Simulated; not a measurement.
# Ga32O48 slab: single point and relaxing the atoms, part 3 of 3

Aim: for Ga32O48 slab, 3 runs in a chain (single point and relaxing the atoms).

DFT PBE, scalar-relativistic, plane waves, PAW, and further levels as typed in the inputs. The steps go on from the part before.

### Step 4. Single point: PBE, mesh 2×4×1

It takes the final geometry of step 3.

File input.yaml:

```yaml
crystal:
  lattice:
    - [12.214, 0.0, 0.0]
    - [-1.3859888959, 5.630008738, 0.0]
    - [0.0, 0.0, 24.62985]
  atoms:
    - { symbol: Ga, position: [0.1272458581, 0.822794308, 0.2939776907] }
    - { symbol: Ga, position: [0.8727541419, 0.177205692, 0.2939776907] }
    - { symbol: Ga, position: [0.6507565243, 0.3215890256, 0.2947344393] }
    - { symbol: Ga, position: [0.3492434757, 0.6784109744, 0.2947344393] }
    - { symbol: O, position: [0.1667916703, 0.1240893963, 0.2795603435] }
    - { symbol: O, position: [0.8332083297, 0.8759106037, 0.2795603435] }
    - { symbol: O, position: [0.1947430287, 0.5870057899, 0.278589584] }
    - { symbol: O, position: [0.8052569713, 0.4129942101, 0.278589584] }
    - { symbol: O, position: [0.5042738684, 0.2543006428, 0.2790926217] }
    - { symbol: O, position: [0.4957261316, 0.7456993572, 0.2790926217] }
    - { symbol: Ga, position: [0.582025326, 0.7910993464, 0.3399596699] }
    - { symbol: Ga, position: [0.417974674, 0.2089006536, 0.3399596699] }
    - { symbol: Ga, position: [0.1563308073, 0.309840001, 0.3400811685] }
    - { symbol: Ga, position: [0.8436691927, 0.690159999, 0.3400811685] }
    - { symbol: O, position: [0.671267129, 0.0978249794, 0.3483903898] }
    - { symbol: O, position: [0.328732871, 0.9021750206, 0.3483903898] }
    - { symbol: O, position: [0.6734954439, 0.5722823782, 0.3480325126] }
    - { symbol: O, position: [0.3265045561, 0.4277176218, 0.3480325126] }
    - { symbol: O, position: [0.9916540482, 0.2647664459, 0.342036549] }
    - { symbol: O, position: [0.0083459518, 0.7352335541, 0.342036549] }
    - { symbol: Ga, position: [0.0853325158, 0.7909605765, 0.4080234957] }
    - { symbol: Ga, position: [0.9146674842, 0.2090394235, 0.4080234957] }
    - { symbol: Ga, position: [0.6610849072, 0.3129171343, 0.4100208621] }
    - { symbol: Ga, position: [0.3389150928, 0.6870828657, 0.4100208621] }
    - { symbol: O, position: [0.1555417713, 0.1083719777, 0.4051566347] }
    - { symbol: O, position: [0.8444582287, 0.8916280223, 0.4051566347] }
    - { symbol: O, position: [0.1711870382, 0.5622165988, 0.4058787212] }
    - { symbol: O, position: [0.8288129618, 0.4377834012, 0.4058787212] }
    - { symbol: O, position: [0.4987010381, 0.2543515593, 0.4056652302] }
    - { symbol: O, position: [0.5012989619, 0.7456484407, 0.4056652302] }
    - { symbol: Ga, position: [0.5899106724, 0.7935373923, 0.4668950994] }
    - { symbol: Ga, position: [0.4100893276, 0.2064626077, 0.4668950994] }
    - { symbol: Ga, position: [0.1586464816, 0.3114645959, 0.4673986842] }
    - { symbol: Ga, position: [0.8413535184, 0.6885354041, 0.4673986842] }
    - { symbol: O, position: [0.6670077859, 0.1069223725, 0.4704757803] }
    - { symbol: O, position: [0.3329922141, 0.8930776275, 0.4704757803] }
    - { symbol: O, position: [0.6745022889, 0.563731302, 0.468807914] }
    - { symbol: O, position: [0.3254977111, 0.436268698, 0.468807914] }
    - { symbol: O, position: [0.996947847, 0.2597154385, 0.4708133468] }
    - { symbol: O, position: [0.003052153, 0.7402845615, 0.4708133468] }
    - { symbol: Ga, position: [0.089910711, 0.7935374088, 0.5331049705] }
    - { symbol: Ga, position: [0.910089289, 0.2064625912, 0.5331049705] }
    - { symbol: Ga, position: [0.6586464902, 0.311464623, 0.5326013663] }
    - { symbol: Ga, position: [0.3413535098, 0.688535377, 0.5326013663] }
    - { symbol: O, position: [0.1670078606, 0.1069223498, 0.5295241726] }
    - { symbol: O, position: [0.8329921394, 0.8930776502, 0.5295241726] }
    - { symbol: O, position: [0.1745022812, 0.5637312696, 0.5311919767] }
    - { symbol: O, position: [0.8254977188, 0.4362687304, 0.5311919767] }
    - { symbol: O, position: [0.4969478408, 0.2597154395, 0.5291866828] }
    - { symbol: O, position: [0.5030521592, 0.7402845605, 0.5291866828] }
    - { symbol: Ga, position: [0.5853325496, 0.7909605461, 0.5919765741] }
    - { symbol: Ga, position: [0.4146674504, 0.2090394539, 0.5919765741] }
    - { symbol: Ga, position: [0.1610848588, 0.3129170551, 0.5899791865] }
    - { symbol: Ga, position: [0.8389151412, 0.6870829449, 0.5899791865] }
    - { symbol: O, position: [0.6555417084, 0.108371947, 0.5948433451] }
    - { symbol: O, position: [0.3444582916, 0.891628053, 0.5948433451] }
    - { symbol: O, position: [0.6711871137, 0.5622166486, 0.5941212021] }
    - { symbol: O, position: [0.3288128863, 0.4377833514, 0.5941212021] }
    - { symbol: O, position: [0.9987010371, 0.2543515523, 0.594334772] }
    - { symbol: O, position: [0.0012989629, 0.7456484477, 0.594334772] }
    - { symbol: Ga, position: [0.0820252745, 0.7910993081, 0.6600404025] }
    - { symbol: Ga, position: [0.9179747255, 0.2089006919, 0.6600404025] }
    - { symbol: Ga, position: [0.6563308789, 0.3098399044, 0.6599189099] }
    - { symbol: Ga, position: [0.3436691211, 0.6901600956, 0.6599189099] }
    - { symbol: O, position: [0.1712670714, 0.0978249058, 0.6516095907] }
    - { symbol: O, position: [0.8287329286, 0.9021750942, 0.6516095907] }
    - { symbol: O, position: [0.1734953743, 0.572282358, 0.6519674061] }
    - { symbol: O, position: [0.8265046257, 0.427717642, 0.6519674061] }
    - { symbol: O, position: [0.4916540884, 0.2647663724, 0.6579634455] }
    - { symbol: O, position: [0.5083459116, 0.7352336276, 0.6579634455] }
    - { symbol: Ga, position: [0.627245716, 0.8227938429, 0.706022374] }
    - { symbol: Ga, position: [0.372754284, 0.1772061571, 0.706022374] }
    - { symbol: Ga, position: [0.1507566543, 0.3215891644, 0.7052655572] }
    - { symbol: Ga, position: [0.8492433457, 0.6784108356, 0.7052655572] }
    - { symbol: O, position: [0.666791656, 0.1240889569, 0.7204396552] }
    - { symbol: O, position: [0.333208344, 0.8759110431, 0.7204396552] }
    - { symbol: O, position: [0.6947428705, 0.5870050903, 0.7214102965] }
    - { symbol: O, position: [0.3052571295, 0.4129949097, 0.7214102965] }
    - { symbol: O, position: [1.0042740158, 0.2543007123, 0.7209073761] }
    - { symbol: O, position: [-0.0042740158, 0.7456992877, 0.7209073761] }
scf:
  occupations: { method: gaussian, width: 0.02 }
output: {}
kpoints:
  mp_grid: { grid: [2, 4, 1] }
hamiltonian:
  xc: pbe
efield:
  axis: 3
  dipole_correction: true
```

Run with:

```console
$ dft run input.yaml --threads 8 --pin off --max-ram 23552MiB --backend cpu --events-out ev --progress --plain --runs-dir out
```

What it wrote, cut to the lines that bear on the results:

```text
Warning: RAYON_NUM_THREADS=8 ignored (pool sized by the plan → 8); use --threads N
[...]
Pseudopotentials: kind: paw
Pseudopotential: Ga, paw, valence charge 13, recommended cutoff 420 eV (normal), Ga.paw
Pseudopotential: O, paw, valence charge 6, recommended cutoff 420 eV (normal), O.paw
Functional definition: PBE
[...]
Crystal: 80 atoms, lattice volume = 1693.670 Å³
Basis set: ecut = 420 eV, 33145 PW (Γ)
[...]
SCF converged after 9 iterations
Free energy (F): -148308.059113 eV
[...]
E sigma→0 (E₀):  -148308.059113 eV
Fermi energy:    2.111241 eV
Dipole field:    D = 0.000002 V/Å  (p = 0.000023 e·Å, saw-weighted, corrected)
Work function:   Φ+ = 5.4543 eV   Φ− = 5.4544 eV
Levels:          The Fermi level and band energies are counted from a zero that moves with the ramp; work functions are not
[...]
--- Band table (eV; the first three rows and the last of 6) ---
[...]
```

Run time: 49 s. Hardware: 8 threads of Intel Xeon 6975P-C (Granite Rapids), shared host; peak memory 13 GiB.

### Step 5. The runs side by side

What follows sums up all 3 parts.

| step | level | k mesh | energy above the lowest (eV) | gap on the mesh (eV) | time |
| --- | --- | --- | --- | --- | --- |
| 2 | PBE | 2×4×1 | 5.770 | 0.00 | 59 s |
| 3 | PBEsol | 1×3×1 | n/a | 1.36 | 1.7 min |
| 4 | PBE | 2×4×1 | 0.000 | 1.42 | 49 s |

Energies compare only among runs of one formula, size, charge, level and basis; each such set counts from its lowest member.

The final runs have no spin polarisation, so no magnetic state was tried and one may lie lower.

These are semilocal Kohn-Sham gaps, which aren't the measured quantity. Such gaps usually fall short of the measured ones.
